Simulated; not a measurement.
# CuNiSe2 (NaFeO2 type): one cell, many starting occupations

DFT+U has many self-consistent solutions. How far apart do the states of CuNiSe2 (NaFeO2 type) lie when only the starting occupations change? Cell and atoms stay fixed. The start comes from a prototype table, not from a measured structure.

Computed with an electronic-structure code (DFT LDA+U (U = 4 eV, J = 0.5 eV on Cu d, Ni d), plane waves, PAW, unless a step's input says otherwise).

3 further runs of the same task are left out: 3 that didn't finish. Runs told in other sessions of the task aren't counted.

**1. The structure to begin with**

Symmetry: R-3m, No. 166, trigonal system. The conventional cell has a = 3.689 Å, b = 3.689 Å, c = 20.089 Å, α = 90.00°, β = 90.00°, γ = 120.00°. Around Cu (site symmetry -3m) lie 6 Se at 2.93 Å. Ni (site symmetry -3m) has 6 Se at 2.52 Å in its first shell of neighbours. Se (site symmetry 3m) has 3 Ni at 2.52 Å and 3 Cu at 2.93 Å in its first shell of neighbours.

Structure file:

```cif
data_structure
_symmetry_space_group_name_H-M 'R-3m:H'
_symmetry_Int_Tables_number 166
_cell_length_a 3.6891
_cell_length_b 3.6891
_cell_length_c 20.0890
_cell_angle_alpha 90.000
_cell_angle_beta 90.000
_cell_angle_gamma 120.000
_cell_volume 236.77
loop_
_atom_site_label
_atom_site_type_symbol
_atom_site_symmetry_multiplicity
_atom_site_Wyckoff_symbol
_atom_site_fract_x
_atom_site_fract_y
_atom_site_fract_z
_atom_site_occupancy
Cu1 Cu 3 b 0.33333 0.66667 0.16667 1
Ni1 Ni 3 a 0.00000 0.00000 0.00000 1
Se1 Se 6 c 0.00000 0.00000 0.26670 1
```

Magnetic order typed: antiferromagnetic, doubled cell 0 1/2 1/2.

The runs: from atoms, symmetry kept, no search; natural orbitals of the symmetric run, filled by rank; random orbitals: single harmonics, first filling; random orbitals: fully mixed, first filling.

**2. From atoms, symmetry kept, no search**

Contents of input.yaml:

```yaml
crystal:
  lattice:
    - [1.84452658, 1.06493792, 6.69633536]
    - [-1.84452658, -1.06493792, 13.39267072]
    - [0.0, -4.25975168, 13.39267072]
  atoms:
    - { symbol: Cu, position: [0.5, 0.5, 0.0], spin: 1.0 }
    - { symbol: Ni, position: [0.0, 0.0, 0.0], spin: 2.0 }
    - { symbol: Se, position: [0.2667, 0.2667, 0.0] }
    - { symbol: Se, position: [0.7333, 0.7333, 0.0] }
    - { symbol: Cu, position: [0.5, 0.5, 0.5], spin: -1.0 }
    - { symbol: Ni, position: [0.0, 0.0, 0.5], spin: -2.0 }
    - { symbol: Se, position: [0.2667, 0.2667, 0.5] }
    - { symbol: Se, position: [0.7333, 0.7333, 0.5] }
basis:
  ecutwfc: 420
  ecutrho_ratio: 4
kpoints:
  mp_grid: { grid: [6, 6, 6] }
hamiltonian:
  xc: lda
  hubbard:
    sites:
      - { site: 0, l: d, u: 4.0, j: 0.5 }
      - { site: 1, l: d, u: 4.0, j: 0.5 }
      - { site: 4, l: d, u: 4.0, j: 0.5 }
      - { site: 5, l: d, u: 4.0, j: 0.5 }
scf:
  occupations: { method: gaussian, width: 0.05 }
  lower_state_search: "off"
  max_iter: 150
output:
  forces: true
  stress: true
  eigenvalues: true
  populations: true
  hubbard:
    sites:
      - { site: 0, l: d }
      - { site: 1, l: d }
      - { site: 4, l: d }
      - { site: 5, l: d }
magnetization:
  spin_polarized: true
```

The run is started by

```
dft run input.yaml --threads 4 --pin off --max-ram 6144MiB --backend cpu --events-out ev --progress --plain --runs-dir out
```

Output, shortened:

```text
Warning: RAYON_NUM_THREADS=4 ignored (pool sized by the plan → 4); use --threads N
Cu: projections on atomic orbitals take those of the free atom [Ne] 3s2 3p6 3d10 4s1, of charge +0.00 (hamiltonian.pseudopotentials.projection_atoms); the dataset's partial waves leave at most 2.0e-6 of an orbital's norm unspanned inside its sphere
Ni: projections on atomic orbitals take those of the free atom [Ne] 3s2 3p6 3d8 4s2, of charge +0.00 (hamiltonian.pseudopotentials.projection_atoms); the dataset's partial waves leave at most 1.6e-6 of an orbital's norm unspanned inside its sphere
[...]
  Cu4 d_3D: site group D3d (-3m); on the run's cell C2h (2/m)
  Cu4 d_3D up     Tr n = 4.9574  λ = 0.982 0.984 0.996 0.998 0.998  [2× xz 0.41 Eg(1.00)/Ag(0.50) | 3× z2 0.33 Eg(0.67)/Ag(0.67)]
  Cu4 d_3D dn     Tr n = 4.9364  λ = 0.972 0.974 0.996 0.998 0.998  [2× xz 0.39 Eg(1.00)/Ag(0.50) | 3× z2 0.33 Eg(0.67)/Ag(0.67)]
  Ni5 d_3D: site group D3d (-3m); on the run's cell C2h (2/m)
  Ni5 d_3D up     Tr n = 3.9247  λ = 0.468 0.509 0.982 0.982 0.983  [yz 0.50 (Eg 1.00) Eg(1.00)/Bg(1.00) | xz 0.50 (Eg 1.00) Eg(1.00)/Ag(1.00) | 3× z2 0.33 (T2g 1.00) Eg(0.67)/Ag(0.67)]
  Ni5 d_3D dn     Tr n = 4.7982  λ = 0.908 0.928 0.987 0.987 0.988  [xz 0.47 (Eg 1.00) Eg(1.00)/Ag(1.00) | yz 0.47 (Eg 1.00) Eg(1.00)/Bg(1.00) | 3× z2 0.33 (T2g 1.00) Eg(0.67)/Ag(0.67)]
  Tr n, λ and their labels are of the run-group-symmetrised matrices; stabiliser: 8 of 16 elements of G0×{1,Θ} (closed), max defect 3.2e-15 at τ = 2.0e-3
```

Run time: 56 s. Hardware: 4 threads of Arm Neoverse V1, shared host; peak memory 2.2 GiB.

End state: no gap, pressure -13.6 GPa, moments in spheres Ni 0.89, -0.89 μB, largest force component 0.26 eV/Å, 4 symmetry operations imposed.

How the shells are filled (orbitals counted by the eigenvalues of the occupation matrices):

```csv
shell,channel,electrons,over 0.8,0.2 to 0.8,under 0.2
Cu 3d (atom 1),up,4.94,5,0,0
Cu 3d (atom 1),down,4.96,5,0,0
Ni 3d (atom 2),up,4.80,5,0,0
Ni 3d (atom 2),down,3.92,3,2,0
Cu 3d (atom 5),up,4.96,5,0,0
Cu 3d (atom 5),down,4.94,5,0,0
Ni 3d (atom 6),up,3.92,3,2,0
Ni 3d (atom 6),down,4.80,5,0,0
```

(Continued in part 2 of 4.)
